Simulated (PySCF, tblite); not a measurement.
# C6H12OSeSi: geometry, infrared bands and NMR shifts

Wanted: the infrared bands and NMR shifts of C6H12OSeSi (`C=CO[C@@H]([SiH2][SeH])C(=C)C`), by calculation.

Programs: tblite 0.8.0 and PySCF 2.14.0, with density-fitted response routines of our own. Each step states its level of theory. These are calculated values for one molecule in the gas phase, unless marked as measured. Atoms are numbered from 0 throughout.

## Step 1: The molecule as given

21 atoms, charge 0, multiplicity 1; geometry from: force field or distance geometry start.

Bonds of the start (Å): C0–C1 1.34, C1–O2 1.38, O2–C3 1.39, C3–Si4 1.87, Si4–Se5 2.27, C3–C6 1.49, C6–C7 1.34, C6–C8 1.49, C0–H9 1.09, C0–H10 1.09, C1–H11 1.08, C3–H12 1.14, Si4–H13 1.45, Si4–H14 1.48, Se5–H15 1.53, C7–H16 1.08, C7–H17 1.10, C8–H18 1.10, C8–H19 1.11, C8–H20 1.13.

## Step 2: Relaxing the molecule with GFN2-xTB

The job: settings as JSON, then the geometry in Å.

```
{"job": {"kind": "relax", "xc": "GFN2-xTB", "basis": "xTB"}, "charge": 0, "multiplicity": 1}
C      2.809700    -0.150300    -0.770300
C      1.702600     0.395600    -1.297700
O      0.791000     1.104000    -0.537600
C      0.123800     0.464400     0.496600
Si    -1.083700     1.551400     1.416400
Se    -2.568800     2.390300    -0.082300
C     -0.552500    -0.807500     0.112700
C     -1.877700    -0.937000     0.285200
C      0.154000    -1.983700    -0.456800
H      2.951700    -0.006900     0.299000
H      3.512200    -0.711600    -1.391300
H      1.546700     0.246800    -2.353700
H      0.879800     0.146600     1.282700
H     -1.807300     0.746200     2.383800
H     -0.342600     2.655100     2.077500
H     -2.271000     3.865500    -0.383600
H     -2.497300    -0.151500     0.693700
H     -2.391000    -1.866100     0.001500
H      0.417700    -1.798300    -1.509200
H      1.047100    -2.277400     0.126600
H     -0.553400    -2.858700    -0.393600
```

Launch:

```sh
$ OMP_NUM_THREADS=1 python probes_run.py task.json out
```

The driver reads the jobs from task.json and runs them one after another.

**Question.** This job is followed by: GFN2-xTB harmonic vibrations, gas phase; GIAO PBE0/pcSseg-1 NMR shielding, non-relativistic, gas phase. Predict these results of the whole session: strongest single infrared mode (GFN2-xTB); zero-point energy (GFN2-xTB); ¹³C shifts against TMS (PBE0/pcSseg-1); ¹H shifts against TMS (PBE0/pcSseg-1, means over atoms taken as alike); ¹⁷O shifts against H2O (PBE0/pcSseg-1); ²⁹Si shifts against TMS (PBE0/pcSseg-1); ⁷⁷Se shifts against Me2Se (PBE0/pcSseg-1).

As calculated:

```
                                                              quantity                                                            value
                             strongest single infrared mode (GFN2-xTB)                                            2050 cm⁻¹, 388 km/mol
                                          zero-point energy (GFN2-xTB)                                                    98.3 kcal/mol
                                ¹³C shifts against TMS (PBE0/pcSseg-1)                        156.8, 148.1, 116.0, 92.1, 67.5, 22.5 ppm
¹H shifts against TMS (PBE0/pcSseg-1, means over atoms taken as alike)  6.63, 5.46, 5.32, 5.25, 4.86, 4.26, 4.01, 3.82, 1.81, -0.29 ppm
                                ¹⁷O shifts against H2O (PBE0/pcSseg-1)                                                        145.9 ppm
                               ²⁹Si shifts against TMS (PBE0/pcSseg-1)                                                         -6.5 ppm
                             ⁷⁷Se shifts against Me2Se (PBE0/pcSseg-1)                                                         -554 ppm
```

In words: The optimisation took 293 steps and gained 1.284 eV; among the close pairs (by a distance rule), Se5–H15 changed most, from 1.535 to 1.444 Å. All 57 modes are real, so the xTB geometry is a minimum. The strongest single mode, at 2050 cm⁻¹, moves mainly H15. GFN2-xTB is a fitted tight-binding method: band positions and strengths are rough. Its intensities can rank the bands wrongly. H11 (hydrogen on an alkene carbon bearing oxygen) lies farthest downfield among hydrogen, at 6.63 ppm; attached to an sp2 carbon and in the plane of the double bond. At PBE0/pcSseg-1: The widest tensor belongs to Se5: span 711 ppm, with a paramagnetic part of -689 ppm. Spin-orbit coupling is left out, which matters for shieldings and couplings at and beside the heavy atoms.

Wall-clock with 21 atoms in the input: PBE0/pcSseg-1 NMR shielding in PySCF, 61 s, on one thread of Arm Neoverse V1. Time covers all that its run computed. The hosts were shared, so times are rough.
